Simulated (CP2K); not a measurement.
**CH6O2SiTe (SMILES OCO[SiH2][TeH]) at GFN2-xTB**

What is the vertical electron affinity of CH6O2SiTe at GFN2-xTB? 

Program for the calculation: CP2K 2026.2.

4 further runs of the same task are left out: 1 that didn't finish, 3 set aside as unsound or not needed.

### 1 The molecule

CH6O2SiTe: 11 atoms, total charge 0, spin state singlet. SMILES: `OCO[SiH2][TeH]`. Geometry: a rough force-field guess. This is one conformer, not always the lowest.

Bond lengths: O1–C2 1.337 Å, C2–O3 1.379 Å, O3–Si4 1.779 Å, Si4–Te5 2.477 Å, O1–H6 1.031 Å, C2–H7 1.109 Å, C2–H8 1.098 Å, Si4–H9 1.390 Å, Si4–H10 1.501 Å, Te5–H11 1.747 Å. Some angles: O1–C2–O3 107.0°, C2–O3–Si4 111.8°, O3–Si4–Te5 109.2°, O1–C2–H7 109.6°, O1–C2–H8 109.6°, O3–C2–H7 109.8°, O3–C2–H8 108.2°, C2–O1–H6 109.0°, O3–Si4–H9 111.6°, O3–Si4–H10 107.0°.

### 2 Energy and forces at GFN2-xTB

The input, job.inp:

```
&FORCE_EVAL
 METHOD Quickstep
 &DFT
  CHARGE 0
  MULTIPLICITY 1
  &QS
   METHOD XTB
   EPS_DEFAULT 1.0E-10
   &XTB
    GFN_TYPE TBLITE
    &TBLITE
     METHOD GFN2
    &END
    CHECK_ATOMIC_CHARGES F
   &END
  &END
  &POISSON
   PERIODIC NONE
   POISSON_SOLVER ANALYTIC
  &END
  &SCF
   SCF_GUESS ATOMIC
   EPS_SCF 1.0E-06
   MAX_SCF 150
   ADDED_MOS 4
   &DIAGONALIZATION
    ALGORITHM STANDARD
   &END
   &MIXING
    METHOD DIRECT_P_MIXING
    ALPHA 0.4
   &END
  &END
  &PRINT
   &MOMENTS
    PERIODIC F
    REFERENCE COM
    MAX_MOMENT 1
   &END
   &MO ON
    ENERGIES T
    OCCUPATION_NUMBERS T
    NDIGITS 6
    &EACH
     QS_SCF 0
    &END
    ADD_LAST NUMERIC
   &END
   &HIRSHFELD OFF
   &END
  &END
 &END
 &SUBSYS
  &CELL
   ABC [angstrom] 21.2 19.6 19.6
   PERIODIC NONE
  &END
  &COORD
   O     -1.391900     1.836000    -0.634900
   C     -0.798100     0.653500    -0.446100
   O      0.561600     0.881000    -0.444300
   Si     1.482300    -0.615600    -0.163100
   Te     1.484800    -1.128600     2.259700
   H     -2.413500     1.699600    -0.653100
   H     -1.109300     0.233300     0.532000
   H     -1.033000    -0.015400    -1.285100
   H      2.790200    -0.503800    -0.619000
   H      0.736500    -1.724000    -0.846300
   H     -0.244100    -1.373000     2.320700
  &END
  &TOPOLOGY
   &CENTER_COORDINATES
   &END
  &END
 &END
 &PRINT
  &FORCES ON
  &END
 &END
&END
&GLOBAL
 PROJECT_NAME job
 RUN_TYPE ENERGY_FORCE
 PRINT_LEVEL MEDIUM
&END
```

Run with:

```
$ OMP_NUM_THREADS=1 cp2k.psmp job.inp > job.out
```

Standard output:

```text
CP2K| version string:                                       CP2K version 2026.2
[...]
 GLOBAL| Method name                                                        CP2K
[...]
 GLOBAL| Run type                                                   ENERGY_FORCE
[...]
                             - Atoms:                                         11
[...]
                             - Spherical basis functions:                     36
[...]
 Number of electrons:                                                         32
[...]
  *** SCF run converged in    28 steps ***
[...]
  Fermi energy:                                                -0.24809444299788
[...]
 TB_DIPOLE| Moment [Debye]         -0.39354148      -2.56869187       0.62534255
 TB_DIPOLE| Derivative [a.u.]       0.00000000       0.00000000       0.00000000
[...]
 ENERGY| Total FORCE_EVAL ( QS ) energy [hartree]            -18.170785579196565
 FORCES| Atomic forces [hartree/bohr]
 FORCES|   Atom     x               y               z               |f|
 FORCES|      1 -6.35166446E-02  3.30886106E-02 -6.45157397E-03   7.19085746E-02
 FORCES|      2  1.79247492E-02 -1.45253419E-02  3.62120755E-03   2.33537007E-02
 FORCES|      3  2.81397460E-02 -4.99546766E-02  6.70042752E-03   5.77253043E-02
 FORCES|      4 -5.30220644E-02  2.31556434E-02  6.48944196E-04   5.78614229E-02
 FORCES|      5 -1.95135605E-02 -3.20513776E-03  4.65262115E-03   2.03149904E-02
 FORCES|      6  4.37764897E-02  7.91629380E-03  6.27845903E-04   4.44909310E-02
 FORCES|      7  6.29440379E-05 -8.00056032E-03 -2.02357143E-03   8.25274310E-03
 FORCES|      8 -3.91966099E-03 -1.04712037E-02  1.48366426E-03   1.12787902E-02
 FORCES|      9  2.28995105E-02  8.45112101E-03 -1.03469819E-02   2.65116778E-02
 FORCES|     10  6.26909125E-03  1.02828206E-02  2.13954143E-03   1.22317432E-02
 FORCES|     11  2.08993999E-02  3.26243086E-03 -1.05212466E-03   2.11786529E-02
 FORCES| Sum     7.63278329E-17 -1.34441069E-16 -8.91214186E-17
 FORCES| Total atomic force                                       1.78445976E-16
[...]
```

It took 0.32 s on 1 thread of Arm Neoverse V2, shared host.

### 3 The doublet anion at the same level

The input, job.inp:

```
&GLOBAL
 PROJECT job
 RUN_TYPE ENERGY_FORCE
 PRINT_LEVEL MEDIUM
&END GLOBAL
&FORCE_EVAL
 METHOD QS
 &DFT
  CHARGE -1
  MULTIPLICITY 2
  UNRESTRICTED_KOHN_SHAM T
  &QS
   METHOD XTB
   EPS_DEFAULT 1.0E-10
   &XTB
    GFN_TYPE TBLITE
    &TBLITE
     METHOD GFN2
    &END TBLITE
    CHECK_ATOMIC_CHARGES F
   &END XTB
  &END QS
  ! no periodic images
  &POISSON
   PERIODIC NONE
   POISSON_SOLVER ANALYTIC
  &END POISSON
  &SCF
   SCF_GUESS ATOMIC
   EPS_SCF 1.0E-06
   MAX_SCF 150
   ADDED_MOS 8
   &DIAGONALIZATION
    ALGORITHM STANDARD
   &END DIAGONALIZATION
   &MIXING
    METHOD DIRECT_P_MIXING
    ALPHA 0.4
   &END MIXING
   &SMEAR ON
    METHOD FERMI_DIRAC
    ELECTRONIC_TEMPERATURE [K] 300
   &END SMEAR
  &END SCF
  ! extra output
  &PRINT
   &MOMENTS
    PERIODIC F
    REFERENCE COM
    MAX_MOMENT 1
   &END MOMENTS
   &MO ON
    ENERGIES T
    OCCUPATION_NUMBERS T
    NDIGITS 6
    &EACH
     QS_SCF 0
    &END EACH
    ADD_LAST NUMERIC
   &END MO
   &HIRSHFELD OFF
   &END HIRSHFELD
  &END PRINT
 &END DFT
 &SUBSYS
  ! vacuum box
  &CELL
   ABC [angstrom] 21.2 19.6 19.6
   PERIODIC NONE
  &END CELL
  &COORD
   O     -1.391900     1.836000    -0.634900
   C     -0.798100     0.653500    -0.446100
   O      0.561600     0.881000    -0.444300
   Si     1.482300    -0.615600    -0.163100
   Te     1.484800    -1.128600     2.259700
   H     -2.413500     1.699600    -0.653100
   H     -1.109300     0.233300     0.532000
   H     -1.033000    -0.015400    -1.285100
   H      2.790200    -0.503800    -0.619000
   H      0.736500    -1.724000    -0.846300
   H     -0.244100    -1.373000     2.320700
  &END COORD
  &TOPOLOGY
   &CENTER_COORDINATES
   &END CENTER_COORDINATES
  &END TOPOLOGY
 &END SUBSYS
 ! extra output
 &PRINT
  &FORCES ON
  &END FORCES
 &END PRINT
&END FORCE_EVAL
```

Run with:

```
$ OMP_NUM_THREADS=1 cp2k.psmp -i job.inp > job.out 2>&1
```

Standard output:

```text
CP2K| version string:                                       CP2K version 2026.2
[...]
 GLOBAL| Method name                                                        CP2K
[...]
 GLOBAL| Run type                                                   ENERGY_FORCE
[...]
                             - Atoms:                                         11
[...]
                             - Spherical basis functions:                     36
[...]
 Number of electrons:                                                         17
[...]
  *** SCF run converged in    34 steps ***
[...]
  Fermi energy:                                                 0.01221226069152
[...]
 TB_DIPOLE| Moment [Debye]          1.03418861      -1.86415226       4.52153874
 TB_DIPOLE| Derivative [a.u.]       0.00000000       0.00000000       0.00000000
[...]
 ENERGY| Total FORCE_EVAL ( QS ) energy [hartree]            -18.274635436217551
 FORCES| Atomic forces [hartree/bohr]
 FORCES|   Atom     x               y               z               |f|
 FORCES|      1 -6.77346860E-02  4.08196890E-02 -9.45815975E-03   7.96472943E-02
 FORCES|      2  4.73125271E-02 -2.20550766E-02  9.72980510E-03   5.30996303E-02
 FORCES|      3  3.06764309E-03 -2.81165504E-02 -2.05869706E-03   2.83582276E-02
 FORCES|      4 -5.16596060E-02  9.36774761E-03  6.54075075E-02   8.38725916E-02
 FORCES|      5  7.11892359E-02  2.05608740E-02 -1.57359389E-02   7.57514133E-02
 FORCES|      6  4.27026944E-02  6.12516465E-03  1.56396765E-03   4.31680871E-02
 FORCES|      7  4.68810114E-04 -8.22587183E-03 -2.93750029E-03   8.74720860E-03
 FORCES|      8 -5.16304521E-03 -1.17858909E-02  2.38427502E-04   1.28693865E-02
 FORCES|      9  2.63097280E-02  4.79171243E-03 -2.18772280E-02   3.45510550E-02
 FORCES|     10 -1.23858629E-03 -1.42089030E-04 -2.03449886E-02   2.03831510E-02
 FORCES|     11 -6.52547152E-02 -1.13397089E-02 -4.52719522E-03   6.63872153E-02
 FORCES| Sum     8.32667268E-17  8.67361738E-17 -1.34441069E-16
 FORCES| Total atomic force                                       1.80363280E-16
[...]
```

Run time: 0.38 s. Hardware: 1 thread of Arm Neoverse V2, shared host.

### 4 Results

Level: GFN2-xTB.

| quantity | value |
| --- | --- |
| singlet CH6O2SiTe: total energy | -18.17079 Eh |
| singlet CH6O2SiTe: dipole moment (from atomic charges alone) | 2.67 D |
| singlet CH6O2SiTe: HOMO energy | -9.88 eV |
| singlet CH6O2SiTe: LUMO energy | -5.87 eV |
| singlet CH6O2SiTe: HOMO–LUMO gap | 4.01 eV |
| singlet CH6O2SiTe: largest force on an atom | 3.698 eV/Å |
| doublet anion: total energy | -18.27464 Eh |
| doublet anion: HOMO energy (highest over α and β) | 0.18 eV |
| doublet anion: LUMO energy (lowest over α and β) | 0.49 eV |
| doublet anion: largest force on an atom | 4.313 eV/Å |
| vertical electron affinity (to the doublet anion) | 2.826 eV |

What this shows: The largest force (singlet CH6O2SiTe) is 3.70 eV/Å: the shape isn't a stationary point for this species at this level. A minimal valence basis can't be trusted even for the sign of an electron affinity. xTB total energies overstate such differences by several eV unless an empirical shift is taken off; none is applied here. The dipole (singlet CH6O2SiTe) comes from point charges on the atoms alone, without atomic dipoles, so it is partial. The HOMO (doublet anion) lies at positive energy, 0.18 eV: the electron is unbound at this level or held by a compact basis; values depend on the basis.
